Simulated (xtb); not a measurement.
**CH9PSSi2 (SMILES [SiH3]SC[SiH2]P) at GFN2-xTB**

Aim: an optimisation with harmonic vibrations of CH9PSSi2. 

Program for the calculation: xtb 6.7.1.

18 further runs of the same task are left out: 18 set aside as unsound or not needed.

## 1. The system as given

The species is CH9PSSi2 (14 atoms), meant as a singlet with charge 0. SMILES: `[SiH3]SC[SiH2]P`. The shape is that of a GFN2-xTB optimisation. This is one conformer, not always the lowest. The run starts from this shape.

Bond lengths: Si1–S2 2.137 Å, S2–C3 1.833 Å, C3–Si4 1.908 Å, Si4–P5 2.233 Å, Si1–H6 1.451 Å, Si1–H7 1.459 Å, Si1–H8 1.460 Å, C3–H9 1.088 Å, C3–H10 1.087 Å, Si4–H11 1.469 Å, Si4–H12 1.467 Å, P5–H13 1.384 Å, P5–H14 1.385 Å. Some angles: Si1–S2–C3 102.1°, S2–C3–Si4 112.1°, C3–Si4–P5 107.1°, S2–Si1–H6 102.9°, S2–Si1–H7 107.4°, S2–Si1–H8 109.6°, S2–C3–H9 105.0°, S2–C3–H10 108.1°, Si4–C3–H9 110.6°, Si4–C3–H10 112.5°.

## 2. An optimisation with harmonic vibrations at GFN2-xTB

start.xyz

```xyz
14
CH9PSSi2
Si    -1.68709000     0.71187000     1.80418000
S     -0.15611000     1.55730000     0.57547000
C     -0.39603000     0.66169000    -1.00572000
Si     0.60207000    -0.96345000    -1.07062000
P      2.76252000    -0.41384000    -0.94435000
H     -1.61028000     1.51177000     3.01222000
H     -2.94986000     0.85261000     1.08677000
H     -1.39984000    -0.69968000     2.04110000
H     -0.05433000     1.35215000    -1.77414000
H     -1.46184000     0.50204000    -1.14582000
H      0.10606000    -1.84992000    -0.00957000
H      0.34824000    -1.59275000    -2.37077000
H      2.70455000     0.04359000     0.36040000
H      3.19195000    -1.67339000    -0.55914000
```

Command:

```
$ xtb start.xyz --ohess vtight --gfn 2 > run.log 2> xtb.err
```

What it wrote:

```text
* xtb version 6.7.1
[...]
          :  # basis functions                  53          :
[...]
          :  # electrons                        32          :
[...]
          :  Hamiltonian                  GFN2-xTB          :
[...]
          :  net charge                          0          :
          :  unpaired electrons                  0          :
[...]
   *** convergence criteria satisfied after 14 iterations ***
[...]
   *** GEOMETRY OPTIMIZATION CONVERGED AFTER 33 ITERATIONS ***
[...]
   *** convergence criteria satisfied after 3 iterations ***
[...]
         ::                     SUMMARY                     ::
         :::::::::::::::::::::::::::::::::::::::::::::::::::::
         :: total energy             -15.964687546279 Eh    ::
         :: gradient norm              0.000125726311 Eh/a0 ::
         :: HOMO-LUMO gap              3.799291477788 eV    ::
         ::.................................................::
         :: SCC energy               -16.100350183703 Eh    ::
         :: -> isotropic ES            0.033159573658 Eh    ::
         :: -> anisotropic ES          0.001474518969 Eh    ::
         :: -> anisotropic XC          0.005413742457 Eh    ::
         :: -> dispersion             -0.012324580740 Eh    ::
         :: repulsion energy           0.135662637424 Eh    ::
         :: add. restraining           0.000000000000 Eh    ::
         :: total charge              -0.000000000000 e     ::
         :::::::::::::::::::::::::::::::::::::::::::::::::::::
[...]
        16        2.0000           -0.3629232              -9.8756 (HOMO)
        17                         -0.2233019              -6.0764 (LUMO)
[...]
     #   Z          covCN         q      C6AA      α(0)
     1  14 Si       3.637     0.480    98.135    19.000
     2  16 S        1.921    -0.366   157.096    21.096
     3   6 C        3.692    -0.098    22.566     6.797
     4  14 Si       3.713     0.459    98.121    18.967
     5  15 P        2.883    -0.218   170.422    23.458
     6   1 H        0.922    -0.080     4.902     3.463
     7   1 H        0.919    -0.084     5.034     3.509
     8   1 H        0.919    -0.082     4.976     3.489
     9   1 H        0.925     0.040     2.449     2.447
    10   1 H        0.925     0.014     2.831     2.631
    11   1 H        0.917    -0.064     4.451     3.300
    12   1 H        0.917    -0.080     4.926     3.471
    13   1 H        0.977     0.056     2.242     2.340
    14   1 H        0.977     0.023     2.674     2.555
[...]
molecular dipole:
                 x           y           z       tot (Debye)
 q only:       -0.690      -0.917       0.301
   full:       -0.919      -0.826       0.438       3.331
molecular quadrupole (traceless):
[...]
          | TOTAL ENERGY              -15.964687546282 Eh   |
          | TOTAL ENTHALPY            -15.866894143267 Eh   |
          | TOTAL FREE ENERGY         -15.914538968242 Eh   |
          | GRADIENT NORM               0.000125711015 Eh/α |
[...]
```

Standard error:

```text
normal termination of xtb
```

It also wrote xtbopt.xyz:

```text
14
 energy: -15.964687546279 gnorm: 0.000125726311 xtb: 6.7.1
Si          -1.59942783252634        0.82655115038654        1.85575597078786
S           -0.13907922805203        1.56849045759275        0.48267706838881
C           -0.46539778861970        0.54512768039134       -1.00246133858612
Si           0.55357402995039       -1.06868275485528       -0.98977805698758
P            2.69713253964885       -0.48901003206291       -1.23016231858823
H           -1.44768422514901        1.70897899320680        2.99702476116016
H           -2.90090850348900        0.93049617109364        1.20426076300868
H           -1.30887377350257       -0.56829278480304        2.17234863356785
H           -0.18217469189566        1.17194393944398       -1.84575167980974
H           -1.53516983480015        0.36371805002811       -1.06048938191937
H            0.22761483971456       -1.80792356237413        0.23652915531470
H            0.14509399305089       -1.86781782575915       -2.14960015650720
H            2.74648564317630        0.28803945474144       -0.08636682077545
H            3.20882483247490       -1.60162893706671       -0.58397659907271
```

It took 1.1 s on 1 thread of Intel Xeon Platinum 8488C (Sapphire Rapids), shared host.

## 3. Results

At GFN2-xTB:

| quantity | value |
| --- | --- |
| total energy at the end | -15.96469 Eh |
| dipole moment | 3.33 D |
| HOMO energy | -9.88 eV |
| LUMO energy | -6.08 eV |
| HOMO–LUMO gap | 3.80 eV |
| dispersion energy | -32.36 kJ/mol |
| mean polarisability (D4 model) | 116.5 bohr³ |
| lowest harmonic wavenumber | 20 cm⁻¹ |
| highest harmonic wavenumber | 2998 cm⁻¹ |
| zero-point energy | 227.1 kJ/mol |

In words: At the final geometry: Bond lengths: Si1–S2 2.137 Å, S2–C3 1.833 Å, C3–Si4 1.909 Å, Si4–P5 2.234 Å, Si1–H6 1.451 Å, Si1–H7 1.459 Å, Si1–H8 1.460 Å, C3–H9 1.088 Å, C3–H10 1.087 Å, Si4–H11 1.469 Å, Si4–H12 1.467 Å, P5–H13 1.384 Å, P5–H14 1.385 Å. Some angles: Si1–S2–C3 101.8°, S2–C3–Si4 111.8°, C3–Si4–P5 107.0°, S2–Si1–H6 102.9°, S2–Si1–H7 107.3°, S2–Si1–H8 109.6°, S2–C3–H9 105.1°, S2–C3–H10 108.2°, Si4–C3–H9 110.7°, Si4–C3–H10 112.6°. All 36 modes are real, though the softest (20 cm⁻¹) is within numerical noise.
